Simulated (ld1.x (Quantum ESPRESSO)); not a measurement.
# Astatine: generating and testing a TM potential

Task: generate the file, and judge it by its errors in other configurations, its logarithmic derivatives, its ghosts and its cutoff.

Program: ld1.x (Quantum ESPRESSO) 7.5. Reference atom: PBEsol, scalar-relativistic, spherical and spin-unpolarised. All values are calculated.

## Step 1: The atom and the settings

Typed settings, in words:

* element: astatine (At, Z = 85)
* type: norm-conserving Troullier–Martins (Kleinman–Bylander form)
* frozen core: [Xe]
* valence charge: 31
* reference configuration: 4f14 5d10 6s2 6p5
* partial waves: 6s (bound): rc 1.40 bohr; 6p (bound): rc 2.35 bohr; 5d (bound): rc 1.85 bohr; 4f (bound): rc 0.80 bohr
* local potential: all-electron potential smoothed inside 1.35 bohr (lloc = -2)
* core correction: a·sin(br)/r model core inside 0.55 bohr

The nodes and maxima of the atom's own shells, from an earlier all-electron run, set the scale for the radii.

All-electron outer shells of the reference configuration (PBEsol, scalar-relativistic, ld1.x):

| shell | level (eV) | outermost node (bohr) | outermost maximum (bohr) |
| --- | --- | --- | --- |
| 4f | -194.53 | – | 0.33 |
| 5s | -186.52 | 0.43 | 0.74 |
| 5p | -116.78 | 0.46 | 0.81 |
| 5d | -39.60 | 0.49 | 0.97 |
| 6s | -19.43 | 0.93 | 1.70 |
| 6p | -6.69 | 1.07 | 2.16 |

## Step 2: Generation

At.in

```
 &input
   title='At', zed=85., rel=1, dft='PBESOL', iswitch=3,
   config='[Xe] 4f14 5d10 6s2 6p5',
   nld=4, rlderiv=2.55, eminld=-16.0, emaxld=5.0, deld=0.04
 /
 &inputp
   pseudotype=2, tm=.true., lloc=-2, rcloc=1.35,
   nlcc=.true., rcore=0.55,
   file_pseudopw='At.UPF', file_wfcaegen='ae.wfc', file_wfcncgen='nc.wfc', file_beta='beta', file_chi='chi'
 /
4
6S  1  0   2.00   0.00  1.40  1.40  0.0
6P  2  1   5.00   0.00  2.35  2.35  0.0
5D  3  2  10.00   0.00  1.85  1.85  0.0
4F  4  3  14.00   0.00  0.80  0.80  0.0
 &test
   configts(1)='4f14 5d10 6s2 6p5'
 /
```

The run is started by

```bash
$ ld1.x < At.in > At.out
```

What the program wrote to At.out (without the banner and most projector matrices):

```text
     Program LD1 v.7.5
     --------------------------- All-electron run ----------------------------

     At
     scalar relativistic calculation

     atomic number is 85.00
     dft =PBESOL   lsd =0 sic =0 latt =0  beta=0.20 tr2=1.0E-14
     Exchange-correlation= PBESOL
                           (   1   4  10   8   0   0   0)
     mesh =1285 r(mesh) = 100.21809 a.u. xmin = -7.00 dx = 0.01250
     1 Ry =  13.60569312 eV, c = 137.03599908

     n l     nl                  e(Ry)          e(Ha)          e(eV)
     1 0     1S 1( 2.00)     -7049.4427     -3524.7214    -95912.5543
     2 0     2S 1( 2.00)     -1278.0013      -639.0006    -17388.0934
     2 1     2P 1( 6.00)     -1086.6830      -543.3415    -14785.0760
     3 0     3S 1( 2.00)      -311.8023      -155.9012     -4242.2871
     3 1     3P 1( 6.00)      -257.5486      -128.7743     -3504.1267
     4 0     4S 1( 2.00)       -73.4093       -36.7046      -998.7842
     4 1     4P 1( 6.00)       -55.6473       -27.8237      -757.1203
     3 2     3D 1(10.00)      -204.8245      -102.4123     -2786.7799
     5 0     5S 1( 2.00)       -13.7091        -6.8546      -186.5224
     5 1     5P 1( 6.00)        -8.5830        -4.2915      -116.7780
     4 2     4D 1(10.00)       -35.9031       -17.9515      -488.4862
     4 3     4F 1(14.00)       -14.2974        -7.1487      -194.5256
     5 2     5D 1(10.00)        -2.9104        -1.4552       -39.5984
     6 0     6S 1( 2.00)        -1.4284        -0.7142       -19.4349
     6 1     6P 1( 5.00)        -0.4919        -0.2459        -6.6926

     final scf error:  9.3E-16 reached in  26 iterations

     Etot =  -45723.986014 Ry,  -22861.993007 Ha, -622106.522073 eV

     Ekin =   52269.747778 Ry,   26134.873889 Ha,  711166.147889 eV
     Encl = -114619.253969 Ry,  -57309.626984 Ha,-1559474.395487 eV
     Eh   =   17435.968351 Ry,    8717.984175 Ha,  237228.434682 eV
     Exc  =    -810.448175 Ry,    -405.224087 Ha,  -11026.709157 eV

     normalization and overlap integrals

     s(1S/1S) =  1.000000  <r> =   0.0153  <r2> =    0.0003  r(max) =   0.0093
     s(2S/2S) =  1.000000  <r> =   0.0643  <r2> =    0.0049  r(max) =   0.0541
     s(2P/2P) =  1.000000  <r> =   0.0588  <r2> =    0.0042  r(max) =   0.0454
     s(3S/3S) =  1.000000  <r> =   0.1659  <r2> =    0.0315  r(max) =   0.1526
     s(3P/3P) =  1.000000  <r> =   0.1685  <r2> =    0.0330  r(max) =   0.1545
     s(4S/4S) =  1.000000  <r> =   0.3633  <r2> =    0.1489  r(max) =   0.3438
     s(4P/4P) =  1.000000  <r> =   0.3886  <r2> =    0.1714  r(max) =   0.3614
     s(3D/3D) =  1.000000  <r> =   0.1528  <r2> =    0.0273  r(max) =   0.1249
     s(5S/5S) =  1.000000  <r> =   0.7883  <r2> =    0.6953  r(max) =   0.7370
     s(5P/5P) =  1.000000  <r> =   0.8950  <r2> =    0.9012  r(max) =   0.8145
     s(4D/4D) =  1.000000  <r> =   0.4065  <r2> =    0.1905  r(max) =   0.3706
     s(4F/4F) =  1.000000  <r> =   0.4178  <r2> =    0.2072  r(max) =   0.3270
     s(5D/5D) =  1.000000  <r> =   1.1231  <r2> =    1.4490  r(max) =   0.9703
     s(6S/6S) =  1.000000  <r> =   1.9516  <r2> =    4.2950  r(max) =   1.7029
     s(6P/6P) =  1.000000  <r> =   2.6279  <r2> =    7.9396  r(max) =   2.1594

     ------------------------ End of All-electron run ------------------------

     --------------------- Generating NC pseudopotential ---------------------

      Generating local potential from pseudized AE potential:
      Matching radius rcloc =   1.3500
      Enforcing V''(0)=0 (lloc=-2)

      Local pseudo, rcloc= 1.360 Estimated cut-off energy=    17.31 Ry

      Computing core charge for nlcc:

       r > 0.55 : true rho core
       r < 0.55 : rho core = a sin(br)/r    a=  81.19  b=   4.55

      Integrated core pseudo-charge :  19.80

      Wfc   6S  rcut= 1.394  Using Troullier-Martins method

      Wfc   6P  rcut= 2.357  Using Troullier-Martins method

      Wfc   5D  rcut= 1.836  Using Troullier-Martins method

      Wfc   4F  rcut= 0.804  Using Troullier-Martins method

     ------------------- End of pseudopotential generation -------------------

     [... the all-electron block is printed once more ...]


     Computing logarithmic derivative in   2.55645
     Computing logarithmic derivative in   2.55645
     Computing the partial wave expansion
     R is outside the sphere for l=    0 j= 0.00
     R is outside the sphere for l=    1 j= 0.00
     R is outside the sphere for l=    2 j= 0.00
     R is outside the sphere for l=    3 j= 0.00

     ---------------------- Testing the pseudopotential ----------------------

     At
     scalar relativistic calculation

     atomic number is 85.00   valence charge is 31.00
     dft =PBESOL   lsd =0 sic =0 latt =0  beta=0.20 tr2=1.0E-14
     mesh =1285 r(mesh) = 100.21809 xmin = -7.00 dx = 0.01250

     n l     nl             e AE (Ry)        e PS (Ry)    De AE-PS (Ry)
     4 3     4F   1(14.00)      -14.29737      -14.29745        0.00009
     3 2     5D   1(10.00)       -2.91043       -2.91043        0.00000
     1 0     6S   1( 2.00)       -1.42844       -1.42843       -0.00001
     2 1     6P   1( 5.00)       -0.49190       -0.49190        0.00000

     eps = 3.9E-16  iter = 10

     Etot =  -45723.986014 Ry,  -22861.993007 Ha, -622106.522073 eV
     Etotps = -1207.352528 Ry,    -603.676264 Ha,  -16426.867983 eV

     Ekin =    1501.633276 Ry,     750.816638 Ha,   20430.761535 eV
     Encl =   -2090.466527 Ry,   -1045.233263 Ha,  -28442.246049 eV
     Ehrt =     926.931321 Ry,     463.465660 Ha,   12611.543094 eV
     Ecxc =    -162.661078 Ry,     -81.330539 Ha,   -2213.116709 eV
     (Ecc =     -58.826688 Ry,     -29.413344 Ha,    -800.377867 eV)
     Epseu=   -1382.789519 Ry,    -691.394760 Ha,  -18813.809854 eV

     ---------------------- End of pseudopotential test ----------------------
```

Wall time 1.7 s (1 thread of Neoverse-V2, shared host). This counts the later configuration tests of the new file too.

Partial waves on a coarse radial grid (AE all-electron, PS pseudo):

| r (bohr) | 5d AE | 5d PS |
| --- | --- | --- |
| 0.118 | 0.3434 | 0.0088 |
| 0.235 | -0.3877 | 0.0653 |
| 0.353 | -0.5182 | 0.1980 |
| 0.470 | -0.0897 | 0.3990 |
| 0.588 | 0.4222 | 0.6350 |
| 0.705 | 0.7970 | 0.8501 |
| 0.822 | 1.0049 | 1.0020 |
| 0.940 | 1.0772 | 1.0701 |
| 1.058 | 1.0569 | 1.0581 |
| 1.175 | 0.9836 | 0.9892 |
| 1.292 | 0.8844 | 0.8894 |
| 1.410 | 0.7758 | 0.7783 |
| 1.528 | 0.6693 | 0.6700 |
| 1.645 | 0.5712 | 0.5713 |
| 1.763 | 0.4826 | 0.4826 |
| 1.880 | 0.4055 | 0.4055 |
| 1.998 | 0.3386 | 0.3386 |
| 2.115 | 0.2819 | 0.2819 |
| 2.232 | 0.2340 | 0.2340 |
| 2.350 | 0.1935 | 0.1935 |
| 2.468 | 0.1596 | 0.1596 |
| 2.585 | 0.1317 | 0.1317 |
| 2.702 | 0.1084 | 0.1084 |
| 2.820 | 0.0891 | 0.0891 |
| 2.938 | 0.0731 | 0.0731 |
| 3.055 | 0.0601 | 0.0601 |

[end of part 1 of 2]
